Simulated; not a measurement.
# MoH2: from a guess to a relaxed structure, part 2 of 2

Aim: relax a trial structure of MoH2 and see where it ends.

DFT PBE, scalar-relativistic, plane waves, PAW. The steps go on from the part before.

### 4 Spin check on a coarse mesh

Contents of input.yaml:

```yaml
crystal:
  lattice:
    - [2.5872655936, 0.0, 0.0]
    - [0.0, 2.5872655936, 0.0]
    - [0.0, 0.0, 3.740259548]
  atoms:
    - { symbol: H, position: [0.5, 0.5, 0.262343132] }
    - { symbol: H, position: [0.5, 0.5, 0.737656868] }
    - { symbol: Mo, position: [0.0, 0.0, 0.0], spin: 1.0 }
basis:
  ecutwfc: 420
kpoints:
  mp_grid: { grid: [6, 6, 4] }
hamiltonian:
  xc: pbe
scf:
  occupations: { method: gaussian, width: 0.1 }
  lower_state_search: "off"
output:
  forces: true
  stress: true
  eigenvalues: true
  populations: true
magnetization:
  spin_polarized: true
```

Started as:

```console
dft run input.yaml --threads 1 --pin off --max-ram 2560MiB --backend cpu --events-out ev --progress --plain --runs-dir out
```

Log (excerpt; [...] marks lines left out):

```text
[...]
SCF converged after 18 iterations
Magnetization: -0.0000 μB (8.0000 up, 8.0000 down)
Absolute magnetization: 0.0000 μB (∫|ρ↑−ρ↓|, with the PAW one-centre terms)
Spin contamination: 0.0000 ħ² per cell (⟨S²⟩ above its minimum at these occupations)
Per-site moments (μB) at R_I (Å): [(-5.043520567528167e-8, 0.7333411549899399), (-5.043520566021418e-8, 0.7333411549899399), (-1.11131279154222e-5, 0.8563510625174378)]
Free energy (F): -4985.833849 eV
[...]
E sigma→0 (E₀):  -4985.829013 eV
Entropy (-TS):   -0.009671 eV (-3.224 meV/atom)
Fermi energy:    13.899328 eV
[...]
--- Forces (eV/Å), atoms counted from 1 ---
  atom   1  H     -0.00000000     0.00000000    -0.00111233
  atom   2  H      0.00000000     0.00000000     0.00111233
  atom   3  Mo    -0.00000000     0.00000000     0.00000000
[...]
--- Stress (GPa, compression-positive) ---
       -0.006988       0.000000       0.000000
        0.000000      -0.006988      -0.000000
        0.000000      -0.000000      -0.027416
  P = ⅓ Tr σ = -0.0138 GPa (-0.138 kbar)
--- Band table (eV; the first three rows and the last of 60) ---
  k-point 0 ↑: bands = ["-47.9013", "-21.7627", "-21.2825", "-21.2825", "3.2155", "8.9885", "9.8084", "11.6551", "15.3638", "15.3638", "16.8466", "24.1038", "26.2947"]
[...]
--- Löwdin populations: 3 sites ---
  site symbol       q [e]    m [muB]
     0      H      1.0446     0.0000
     1      H      1.0446     0.0000
     2     Mo     13.8417    -0.0000
  spilling = 0.004324 (of n_electrons = 16.000000)
```

Run time: 1.6 s. Hardware: 1 thread of Intel Xeon 6975P-C (Granite Rapids), shared host; peak memory 0.32 GiB.

Per atom:

| atom | Löwdin electrons |
| --- | --- |
| H1 | 1.04 |
| H2 | 1.04 |
| Mo3 | 13.84 |

The same cell is solved with trial moments on Mo. The largest site moment that stays is 0.00 μB and the cell's total 0.00 μB. The workflow keeps spin only above 0.25 μB on a site, so the next run goes without spin.

### 5 Full relaxation

The end of the coarse run is made exact in the group found at a tolerance of 0.06 Å and reduced to its primitive cell.

Contents of input.yaml:

```yaml
crystal:
  lattice:
    - [2.5872655936, 0.0, 0.0]
    - [0.0, 2.5872655936, 0.0]
    - [0.0, 0.0, 3.740259548]
  atoms:
    - { symbol: H, position: [0.5, 0.5, 0.262343132] }
    - { symbol: H, position: [0.5, 0.5, 0.737656868] }
    - { symbol: Mo, position: [0.0, 0.0, 0.0] }
basis:
  ecutwfc: 420
kpoints:
  mp_grid: { grid: [18, 18, 12] }
hamiltonian:
  xc: pbe
scf:
  occupations: { method: gaussian, width: 0.1 }
output:
  forces: true
  stress: true
  eigenvalues: true
  write_density: true
  write_potential: true
  elf: true
  volumetric_format: npy
relax:
  adjacent_minimum: "off"
  f_tol: 0.01
  max_steps: 80
  cell: { stress_tol: 0.05 }
```

Started as:

```console
dft run input.yaml --threads 1 --pin off --max-ram 2560MiB --backend cpu --events-out ev --progress --plain --runs-dir out
```

Log:

```text
Warning: RAYON_NUM_THREADS=1 ignored (pool sized by the plan → 1); use --threads N
[... 9 set-up lines as earlier in the session ...]
Crystal: 3 atoms, lattice volume = 25.037 Å³
Basis set: ecut = 420 eV, 497 PW (Γ), exchange–correlation on 36×36×54 points (8 copies of the dense FFT grid, shifted against one another)
Bands: 12, of which v1, the nominal top of the filled ones, is band 8 counted from 1 (7 counted from 0)
[... 1 set-up line as earlier in the session ...]
Space group: P4/mmm (ITA 123), of the structure as read, at distance tolerance 2.9e-5 Å
k-points: 385 of 3888
[... 8 set-up lines as earlier in the session ...]
SCF iter   1: F=—  HF=-4985.826776 eV  |F-HF|=—  |Δ(HF+E_count)|=         —  Δρ=1.38e-2  dr2=7.09e-2  ethr=1.77e-3  ⟨swp⟩=5.1  Hψ=26117  notcnv=0
preconditioner: auto → none  [metal: Δε(μ)=0.003 eV  Ē_g=7.413 eV  σ=0.100 eV  W_gap=0.02  n_scr=6 (ndim 8)  ℏωp=21.0 eV  f_vac=0.000  D(μ)=1.62/eV (n_scr^D=16)  sad-step TF]
SCF iter   2: F=—  HF=-4985.814290 eV  |F-HF|=—  |Δ(HF+E_count)|=   1.25e-2  Δρ=7.65e-3  dr2=2.63e-2  ethr=4.43e-4  ⟨swp⟩=1.0  Hψ=7700  notcnv=0
SCF iter   3: F=—  HF=-4985.807237 eV  |F-HF|=—  |Δ(HF+E_count)|=   7.05e-3  Δρ=9.26e-4  dr2=1.37e-4  ethr=1.65e-4  ⟨swp⟩=2.0  Hψ=6289  notcnv=0
SCF iter   4: F=—  HF=-4985.807267 eV  |F-HF|=—  |Δ(HF+E_count)|=   3.06e-5  Δρ=2.16e-4  dr2=8.87e-6  ethr=8.56e-7  ⟨swp⟩=2.4  Hψ=7083  notcnv=0
SCF iter   5: F=—  HF=-4985.807283 eV  |F-HF|=—  |Δ(HF+E_count)|=   1.57e-5  Δρ=3.92e-5  dr2=2.79e-7  ethr=5.55e-8  ⟨swp⟩=2.8  Hψ=7384  notcnv=0
SCF iter   6: F=-4985.807283 eV  HF=-4985.807283 eV  |F-HF|=7.28e-11  |Δ(HF+E_count)|=   3.17e-8  Δρ=4.36e-6  dr2=2.86e-9  ethr=6.25e-10  ⟨swp⟩=9.5  Hψ=31274  notcnv=0
SCF 1 converged in 6 iterations: F = -4985.807283 eV  dr2 = 2.86e-9
relax step   1: F+E_penalty+E_count = -4985.80728284 eV  Δ(F+E_penalty+E_count) = +0.000e0 eV  max|allowed force component| = 8.788e-2 eV/Å  Δτ_max = 0.0000 Å  P = +1.787 GPa  Ω = 25.037 Å³  (6 SCF iters, dr2 threshold 1.00e-7 eV, accepted)
Crystal: 3 atoms, lattice volume = 26.420 Å³
Basis set: ecut = 420 eV, 521 PW (Γ), exchange–correlation on 36×36×54 points (8 copies of the dense FFT grid, shifted against one another)
[... 2 set-up lines as earlier in the session ...]
iter 1 solved again at ethr=1.84e-4 eV; its pass at ethr=3.10e-3 eV (dr2=2.94e-2 eV) is discarded
SCF iter   1: F=—  HF=-4985.784497 eV  |F-HF|=—  |Δ(HF+E_count)|=         —  Δρ=9.71e-3  dr2=3.00e-2  ethr=1.84e-4  ⟨swp⟩=1.0  Hψ=33238  notcnv=0
preconditioner: auto → none  [metal: Δε(μ)=0.008 eV  Ē_g=7.323 eV  σ=0.100 eV  W_gap=0.04  n_scr=6 (ndim 8)  ℏωp=20.4 eV  f_vac=0.000  D(μ)=1.99/eV (n_scr^D=20)]
SCF iter   2: F=—  HF=-4985.778699 eV  |F-HF|=—  |Δ(HF+E_count)|=   5.80e-3  Δρ=4.18e-3  dr2=2.97e-3  ethr=1.84e-4  ⟨swp⟩=2.2  Hψ=5612  notcnv=0
SCF iter   3: F=—  HF=-4985.778500 eV  |F-HF|=—  |Δ(HF+E_count)|=   1.99e-4  Δρ=1.65e-3  dr2=4.59e-4  ethr=1.86e-5  ⟨swp⟩=1.6  Hψ=5245  notcnv=0
SCF iter   4: F=—  HF=-4985.778531 eV  |F-HF|=—  |Δ(HF+E_count)|=   3.03e-5  Δρ=2.57e-4  dr2=7.46e-6  ethr=2.87e-6  ⟨swp⟩=2.0  Hψ=5665  notcnv=0
SCF iter   5: F=—  HF=-4985.778560 eV  |F-HF|=—  |Δ(HF+E_count)|=   2.96e-5  Δρ=2.57e-5  dr2=1.40e-7  ethr=4.66e-8  ⟨swp⟩=2.1  Hψ=6272  notcnv=0
SCF iter   6: F=-4985.778560 eV  HF=-4985.778560 eV  |F-HF|=1.26e-9  |Δ(HF+E_count)|=   9.36e-8  Δρ=3.50e-6  dr2=1.98e-9  ethr=8.73e-10  ⟨swp⟩=6.7  Hψ=29781  notcnv=0
the search or the solves at the SCF's close seem to have found levels that the self-consistency loop had missed (the run counts 2). By its estimate they hold under 1e-12 electrons; where the run keeps them, the occupations were computed again with them
SCF 2 converged in 6 iterations: F = -4985.778560 eV  dr2 = 1.98e-9
relax step   2: F+E_penalty+E_count = -4985.77856025 eV  Δ(F+E_penalty+E_count) = +2.872e-2 eV  max|allowed force component| = 3.570e-1 eV/Å  Δτ_max = 0.1091 Å  P = -0.675 GPa  Ω = 26.420 Å³  energy of the carried Pulay correction = -1.513e-3 eV  (6 SCF iters, dr2 threshold 3.00e-7 eV, rejected (line search))
Crystal: 3 atoms, lattice volume = 25.483 Å³
iter 1 solved again at ethr=1.06e-4 eV; its pass at ethr=3.10e-3 eV (dr2=1.69e-2 eV) is discarded
SCF iter   1: F=—  HF=-4985.814531 eV  |F-HF|=—  |Δ(HF+E_count)|=         —  Δρ=7.35e-3  dr2=1.59e-2  ethr=1.06e-4  ⟨swp⟩=1.0  Hψ=30999  notcnv=0
preconditioner: auto → none  [metal: Δε(μ)=0.002 eV  Ē_g=7.385 eV  σ=0.100 eV  W_gap=0.01  n_scr=6 (ndim 8)  ℏωp=20.8 eV  f_vac=0.000  D(μ)=1.88/eV (n_scr^D=20)]
SCF iter   2: F=—  HF=-4985.811471 eV  |F-HF|=—  |Δ(HF+E_count)|=   3.06e-3  Δρ=3.21e-3  dr2=1.63e-3  ethr=9.95e-5  ⟨swp⟩=2.1  Hψ=5395  notcnv=0
SCF iter   3: F=—  HF=-4985.811313 eV  |F-HF|=—  |Δ(HF+E_count)|=   1.58e-4  Δρ=1.25e-3  dr2=2.65e-4  ethr=1.02e-5  ⟨swp⟩=1.4  Hψ=5068  notcnv=0
SCF iter   4: F=—  HF=-4985.811307 eV  |F-HF|=—  |Δ(HF+E_count)|=   6.11e-6  Δρ=1.75e-4  dr2=3.66e-6  ethr=1.66e-6  ⟨swp⟩=2.1  Hψ=5565  notcnv=0
SCF iter   5: F=—  HF=-4985.811326 eV  |F-HF|=—  |Δ(HF+E_count)|=   1.93e-5  Δρ=1.62e-5  dr2=6.53e-8  ethr=2.29e-8  ⟨swp⟩=2.0  Hψ=6175  notcnv=0
SCF iter   6: F=—  HF=-4985.811326 eV  |F-HF|=—  |Δ(HF+E_count)|=   3.08e-7  Δρ=3.38e-6  dr2=1.67e-9  ethr=4.08e-10  ⟨swp⟩=2.5  Hψ=7085  notcnv=0
SCF iter   7: F=-4985.811326 eV  HF=-4985.811326 eV  |F-HF|=1.46e-11  |Δ(HF+E_count)|=   1.71e-9  Δρ=4.08e-7  dr2=2.87e-11  ethr=1.00e-12  ⟨swp⟩=4.8  Hψ=23330  notcnv=0
the search or the solves at the SCF's close seem to have found levels that the self-consistency loop had missed (the run counts 2). By its estimate they hold under 1e-12 electrons; where the run keeps them, the occupations were computed again with them
SCF 3 converged in 7 iterations: F = -4985.811326 eV  dr2 = 2.87e-11
relax step   3: F+E_penalty+E_count = -4985.81132616 eV  Δ(F+E_penalty+E_count) = -4.043e-3 eV  max|allowed force component| = 2.629e-2 eV/Å  Δτ_max = 0.0293 Å  P = +0.550 GPa  Ω = 25.483 Å³  energy of the carried Pulay correction = -4.967e-4 eV  (7 SCF iters, accepted)
Crystal: 3 atoms, lattice volume = 25.510 Å³
iter 1 solved again at ethr=5.03e-8 eV; its pass at ethr=3.10e-3 eV (dr2=8.05e-6 eV) is discarded
SCF iter   1: F=—  HF=-4985.811414 eV  |F-HF|=—  |Δ(HF+E_count)|=         —  Δρ=1.75e-4  dr2=7.64e-6  ethr=5.03e-8  ⟨swp⟩=2.2  Hψ=29334  notcnv=0
preconditioner: auto → none  [metal: Δε(μ)=0.010 eV  Ē_g=7.374 eV  σ=0.100 eV  W_gap=0.06  n_scr=6 (ndim 8)  ℏωp=20.8 eV  f_vac=0.000  D(μ)=1.91/eV (n_scr^D=20)]
SCF iter   2: F=—  HF=-4985.811428 eV  |F-HF|=—  |Δ(HF+E_count)|=   1.43e-5  Δρ=7.08e-5  dr2=8.86e-7  ethr=4.78e-8  ⟨swp⟩=2.2  Hψ=5883  notcnv=0
iter 3 did not close the SCF: its close was put off for the readings that it lacked (scf_convergence_deferred on its scf_iter line)
SCF iter   3: F=-4985.811428 eV  HF=-4985.811428 eV  |F-HF|=3.37e-8  |Δ(HF+E_count)|=   1.12e-7  Δρ=3.25e-5  dr2=1.46e-7  ethr=5.54e-9  ⟨swp⟩=1.4  Hψ=4825  notcnv=0
iter 4 did not close the SCF: its close was put off for the readings that it lacked (scf_convergence_deferred on its scf_iter line)
SCF iter   4: F=-4985.811428 eV  HF=-4985.811428 eV  |F-HF|=5.59e-9  |Δ(HF+E_count)|=   6.56e-9  Δρ=1.03e-5  dr2=1.68e-8  ethr=9.10e-10  ⟨swp⟩=1.1  Hψ=4733  notcnv=0
iter 5 did not close the SCF: its close was put off for the readings that it lacked (scf_convergence_deferred on its scf_iter line)
SCF iter   5: F=-4985.811428 eV  HF=-4985.811428 eV  |F-HF|=4.18e-11  |Δ(HF+E_count)|=   1.20e-9  Δρ=1.74e-6  dr2=3.71e-10  ethr=1.05e-10  ⟨swp⟩=2.2  Hψ=5890  notcnv=0
SCF iter   6: F=-4985.811428 eV  HF=-4985.811428 eV  |F-HF|=9.09e-13  |Δ(HF+E_count)|=  3.64e-12  Δρ=2.00e-7  dr2=5.10e-12  ethr=2.32e-12  ⟨swp⟩=4.3  Hψ=21764  notcnv=0
SCF 4 converged in 6 iterations: F = -4985.811428 eV  dr2 = 5.10e-12
relax step   4: F+E_penalty+E_count = -4985.81142829 eV  Δ(F+E_penalty+E_count) = -1.021e-4 eV  max|allowed force component| = 1.409e-2 eV/Å  Δτ_max = 0.0015 Å  P = +0.332 GPa  Ω = 25.510 Å³  energy of the carried Pulay correction = -5.273e-4 eV  (6 SCF iters, dr2 threshold 3.00e-7 eV, accepted)
Crystal: 3 atoms, lattice volume = 25.575 Å³
iter 1 solved again at ethr=1.46e-7 eV; its pass at ethr=3.10e-3 eV (dr2=2.34e-5 eV) is discarded
SCF iter   1: F=—  HF=-4985.811418 eV  |F-HF|=—  |Δ(HF+E_count)|=         —  Δρ=2.85e-4  dr2=1.78e-5  ethr=1.46e-7  ⟨swp⟩=2.0  Hψ=29385  notcnv=0
preconditioner: auto → none  [metal: Δε(μ)=0.002 eV  Ē_g=7.359 eV  σ=0.100 eV  W_gap=0.01  n_scr=6 (ndim 8)  ℏωp=20.8 eV  f_vac=0.000  D(μ)=1.89/eV (n_scr^D=20)]
SCF iter   2: F=—  HF=-4985.811431 eV  |F-HF|=—  |Δ(HF+E_count)|=   1.24e-5  Δρ=1.19e-4  dr2=3.20e-6  ethr=1.11e-7  ⟨swp⟩=2.1  Hψ=5756  notcnv=0
SCF iter   3: F=—  HF=-4985.811430 eV  |F-HF|=—  |Δ(HF+E_count)|=   5.14e-7  Δρ=4.25e-5  dr2=3.23e-7  ethr=2.00e-8  ⟨swp⟩=1.9  Hψ=5597  notcnv=0
iter 4 did not close the SCF: its close was put off for the readings that it lacked (scf_convergence_deferred on its scf_iter line)
SCF iter   4: F=-4985.811430 eV  HF=-4985.811430 eV  |F-HF|=2.65e-9  |Δ(HF+E_count)|=   5.02e-8  Δρ=6.49e-6  dr2=4.75e-9  ethr=2.02e-9  ⟨swp⟩=2.3  Hψ=6193  notcnv=0
iter 5 did not close the SCF: its close was put off for the readings that it lacked (scf_convergence_deferred on its scf_iter line)
SCF iter   5: F=-4985.811430 eV  HF=-4985.811430 eV  |F-HF|=1.75e-10  |Δ(HF+E_count)|=   3.23e-9  Δρ=1.23e-6  dr2=1.63e-10  ethr=2.97e-11  ⟨swp⟩=2.3  Hψ=6923  notcnv=0
SCF iter   6: F=-4985.811430 eV  HF=-4985.811430 eV  |F-HF|=2.73e-12  |Δ(HF+E_count)|=  2.12e-10  Δρ=8.61e-8  dr2=6.34e-13  ethr=1.02e-12  ⟨swp⟩=4.1  Hψ=20790  notcnv=0
SCF 5 converged in 6 iterations: F = -4985.811430 eV  dr2 = 6.34e-13
relax step   5: F+E_penalty+E_count = -4985.81143000 eV  Δ(F+E_penalty+E_count) = -1.715e-6 eV  max|allowed force component| = 3.000e-5 eV/Å  Δτ_max = 0.0012 Å  P = +0.000 GPa  Ω = 25.575 Å³  energy of the carried Pulay correction = -5.989e-4 eV  (6 SCF iters, dr2 threshold 3.00e-7 eV, accepted)
Initial wavefunctions: pseudopotential atomic-orbital guess (no wavefunctions were taken with the density)
iter 1 solved again at ethr=4.10e-8 eV; its pass at ethr=3.10e-3 eV (dr2=6.56e-6 eV) is discarded
SCF iter   1: F=—  HF=-4985.811982 eV  |F-HF|=—  |Δ(HF+E_count)|=         —  Δρ=1.93e-4  dr2=3.50e-7  ethr=4.10e-8  ⟨swp⟩=3.2  Hψ=39719  notcnv=0
preconditioner: auto → none  [metal: Δε(μ)=0.003 eV  Ē_g=7.360 eV  σ=0.100 eV  W_gap=0.02  n_scr=6 (ndim 8)  ℏωp=20.8 eV  f_vac=0.000  D(μ)=1.90/eV (n_scr^D=20)]
SCF iter   2: F=—  HF=-4985.812033 eV  |F-HF|=—  |Δ(HF+E_count)|=   5.05e-5  Δρ=9.63e-5  dr2=8.21e-8  ethr=2.19e-9  ⟨swp⟩=2.0  Hψ=5614  notcnv=0
SCF iter   3: F=—  HF=-4985.812044 eV  |F-HF|=—  |Δ(HF+E_count)|=   1.17e-5  Δρ=2.83e-6  dr2=5.18e-10  ethr=5.13e-10  ⟨swp⟩=2.0  Hψ=5562  notcnv=0
SCF iter   4: F=—  HF=-4985.812044 eV  |F-HF|=—  |Δ(HF+E_count)|=   6.95e-9  Δρ=7.38e-7  dr2=8.67e-11  ethr=3.23e-12  ⟨swp⟩=2.2  Hψ=7422  notcnv=0
iter 5 did not close the SCF: its close was put off for the readings that it lacked (scf_convergence_deferred on its scf_iter line)
SCF iter   5: F=-4985.812044 eV  HF=-4985.812044 eV  |F-HF|=6.37e-12  |Δ(HF+E_count)|=  6.64e-11  Δρ=2.10e-7  dr2=3.56e-12  ethr=1.00e-12  ⟨swp⟩=1.0  Hψ=4638  notcnv=0
SCF iter   6: F=-4985.812044 eV  HF=-4985.812044 eV  |F-HF|=0.00e0  |Δ(HF+E_count)|=  7.28e-12  Δρ=3.42e-8  dr2=1.00e-13  ethr=1.00e-12  ⟨swp⟩=4.0  Hψ=18502  notcnv=0
SCF 6 converged in 6 iterations: F = -4985.812044 eV  dr2 = 1.00e-13
relax step   6: F+E_penalty+E_count = -4985.81204428 eV  Δ(F+E_penalty+E_count) = -6.143e-4 eV  max|allowed force component| = 2.341e-4 eV/Å  Δτ_max = 0.0000 Å  P = +0.010 GPa  Ω = 25.575 Å³  stress off target by 2.57e-2 GPa  SCF on the basis re-selected at this cell (its energy is not comparable with the rows above)  (6 SCF iters)
basis re-selected at this cell: Δ(F+E_penalty+E_count) = -6.143e-4 eV, ΔP = +0.010 GPa vs the last step (what re-selecting the basis moved, of the pressure what is left beyond the Pulay correction that the steps carried, after the strain that the cell walked since its last selection, with what the two solves' SCF thresholds leave and, on support functions, any second-order correction that the steps lacked; it is no measure of the basis error at this ecutwfc). This SCF's stress stands 2.57e-2 GPa from its target on what of the cell is left free (relax.cell.stress_tol is 5.00e-2 GPa) and its largest allowed force component is 2.34e-4 eV/Å (relax.f_tol is 1.00e-2 eV/Å): within both
SCF converged after 6 iterations
Free energy (F): -4985.812044 eV
Harris-Foulkes:  -4985.812044 eV  (|F-HF|=0.00e0)
Internal energy: -4985.802565 eV  (E = F + TS)
E sigma→0 (E₀):  -4985.807304 eV
Entropy (-TS):   -0.009480 eV (-3.160 meV/atom)
Fermi energy:    13.362379 eV
--- Per-component energies (eV) ---
  E_band       = -154.923499
  E_kinetic    = 468.493541
  E_local      = -1253.941556  (includes V_loc(G=0)·N_el)
  E_nonlocal   = 147.282510
  E_hartree    = 440.234998
  E_xc         = -200.719471
  E_vxc        = -251.352250  (∫ρ·V_xc dr)
  E_paw        = -3202.808364  (= ΣΔE_a)
  E_vpaw       = -145.873774  (= ΣTr[D̂ρ^β])
  E_aug_tail   = -0.001970  (compensation charges beyond the density's cutoff)
  E_ewald      = -1384.342252
  E_smearing   = -0.009480  (= −TS)
  E_closure    = 0.000000  (closes the sum)
  Σ components = -4985.812044   (vs F -4985.812044, Δ=0.00e0)
--- Forces (eV/Å), atoms counted from 1 ---
  atom   1  H     -0.00000000     0.00000000    -0.00023413
  atom   2  H      0.00000000    -0.00000000     0.00023413
  atom   3  Mo     0.00000000    -0.00000000     0.00000000
  max |Σ_I F_I| component: 1.97e-31 eV/Å
--- Stress (GPa, compression-positive) ---
        0.002179      -0.000000       0.000000
       -0.000000       0.002179       0.000000
        0.000000       0.000000       0.025661
  P = ⅓ Tr σ = 0.0100 GPa (0.100 kbar)
--- Band table (eV; the first three rows and the last of 385) ---
  k-point 0: bands = ["-48.1894", "-22.1139", "-21.5788", "-21.5788", "2.9691", "8.8140", "9.5510", "11.2045", "14.9795", "14.9795", "16.4885", "23.7189"]
  k-point 1: bands = ["-48.1893", "-22.1165", "-21.5788", "-21.5788", "3.0355", "8.8173", "9.3383", "11.3464", "14.9604", "14.9604", "16.4891", "23.8764"]
  k-point 2: bands = ["-48.1891", "-22.1237", "-21.5785", "-21.5785", "3.2299", "8.8265", "8.8309", "11.6603", "14.9092", "14.9092", "16.4907", "24.1100"]
  k-point 384: bands = ["-47.7943", "-22.8356", "-22.8356", "-21.7768", "4.7337", "10.5215", "10.5215", "10.8258", "15.4017", "18.8780", "20.8126", "21.0758"]
--- Relaxed structure (5 steps of the walk, 4 accepted, 1 SCFs on fresh bases) ---
  F+E_penalty+E_count = -4985.81204428 eV   max|allowed force component| = 2.341e-4 eV/Å   (the final SCF, on the basis selected at the relaxed cell)
  cell:  # Å, volume = 25.5755 Å³
    - [2.601011828983538, -4.045298038411621e-34, -7.2389536357895e-34]
    - [-2.342014653817254e-34, 2.601011828983538, -3.4065667691887335e-34]
    - [-9.233770487440897e-34, -4.924675655980428e-34, 3.780410914778473]
  atoms:
    - { symbol: H, position: [0.5, 0.5, 0.2552207314677869] }
    - { symbol: H, position: [0.5, 0.5, 0.744779268532213] }
    - { symbol: Mo, position: [5.519904869636384e-35, -1.4781145639377374e-36, 3.0277741431228835e-56] }
```

It took 27 s on 1 thread of Intel Xeon 6975P-C (Granite Rapids), shared host; peak memory 0.46 GiB.

The steps of the relaxation:

```
step  E - E(step 1) (eV/cell)  largest force component (eV/Å)  pressure (GPa)  volume (Å³)
   1                   0.0000                          0.0879            1.79        25.04
   2                   0.0287                          0.3570           -0.68        26.42
   3                  -0.0040                          0.0263            0.55        25.48
   4                  -0.0041                          0.0141            0.33        25.51
   5                  -0.0041                          0.0000            0.00        25.58
   6                  -0.0048                          0.0002            0.01        25.58
```

Step 1 is the start. Step 6 repeats the geometry before it on a plane-wave basis chosen anew for that cell, so its energy need not be comparable with the rows above. Step 2 was tried and not accepted.

|  | before | after | change |
| --- | --- | --- | --- |
| a (Å) | 2.587 | 2.601 | +0.5 % |
| b (Å) | 2.587 | 2.601 | +0.5 % |
| c (Å) | 3.740 | 3.780 | +1.1 % |
| volume (Å³/atom) | 8.35 | 8.53 | +2.2 % |
| shortest distance (Å) | 1.778 | 1.851 | +4.1 % |
| space group (0.01 Å) | P4/mmm | P4/mmm | same |

The run keeps the 16 symmetry operations of the start, so it could not have lowered the symmetry.

Density in a lattice plane of the grid's cell (edges 2.60 and 3.78 Å, at 0.500 of the third edge), which holds H.

Ten even steps from '0' (0.07 e/Å³) to '9' (1.60 e/Å³):
```
2221111111111122
2211112222211112
1111123343321111
1111224676422111
0011124797421110
0000123575321000
0000012333210000
0000001111100000
0000000000000000
0000000000000000
0000000000000000
0000001111100000
0000012333210000
0000123575321000
0011124797421110
1111224676422111
1111123343321111
2211112222211112
2221111111111122
2221111111111122
```
Columns run along the first of these edges and rows up along the second, over one cell in 16 and 20 even steps from the bottom left corner. Atoms in the plane (fractional): H at (0.50, 0.26), H at (0.50, 0.74).

ELF in the same plane.

Ten even steps from ' ' (0.10) to '@' (1.00):
```
::::::....::----==----::....::::
::::::::::==++**##**++==::::::::
::::::--==**%%@@@@@@%%**==--::::
::::::--++##@@@@@@@@@@##++--::::
::::--==**%%@@@@@@@@@@%%**==--::
::::::==**%%@@@@@@@@@@%%**==::::
....::--++##%%@@@@@@%%##++--::..
    ....::==++******++==::....  
          ....::::::....        
                                
          ....::::::....        
    ....::==++******++==::....  
....::--++##%%@@@@@@%%##++--::..
::::::==**%%@@@@@@@@@@%%**==::::
::::--==**%%@@@@@@@@@@%%**==--::
::::::--++##@@@@@@@@@@##++--::::
::::::--==**%%@@@@@@%%**==--::::
::::::::::==++**##**++==::::::::
::::::....::----==----::....::::
::::::......::::::::::......::::
```
Columns run along the first of these edges and rows up along the second, over one cell in 16 and 20 even steps from the bottom left corner. Atoms in the plane (fractional): H at (0.50, 0.26), H at (0.50, 0.74).

Both are smooth fields of the valence electrons: close to the nuclei they are not physical.

Maxima of ELF outside the ion cores: 1.00 at H.

### 6 What came out

What follows sums up all 2 parts. Changes of volume or cell count from the first structure of part 1.

| quantity | value |
| --- | --- |
| symmetry at the end (tolerance 0.05 Å) | space group P4/mmm (No. 123) |
| conventional cell | a = 2.601 Å, b = 2.601 Å, c = 3.780 Å, α = 90.00°, β = 90.00°, γ = 90.00° |
| volume | 8.53 Å³/atom |
| energy over the elements (uncorrected; H, N, O, F and Cl as molecules) | +0.65 eV/atom |
| gap on the mesh | none (metal) |

The space group P4/mmm (No. 123) is kept, and the volume per atom shrinks by 13.8 % from the first guess. With a positive formation energy it can't be a ground state. No finished test with a distortion of lower symmetry is shown, so the end may be a saddle point. Other magnetic orders were not searched.
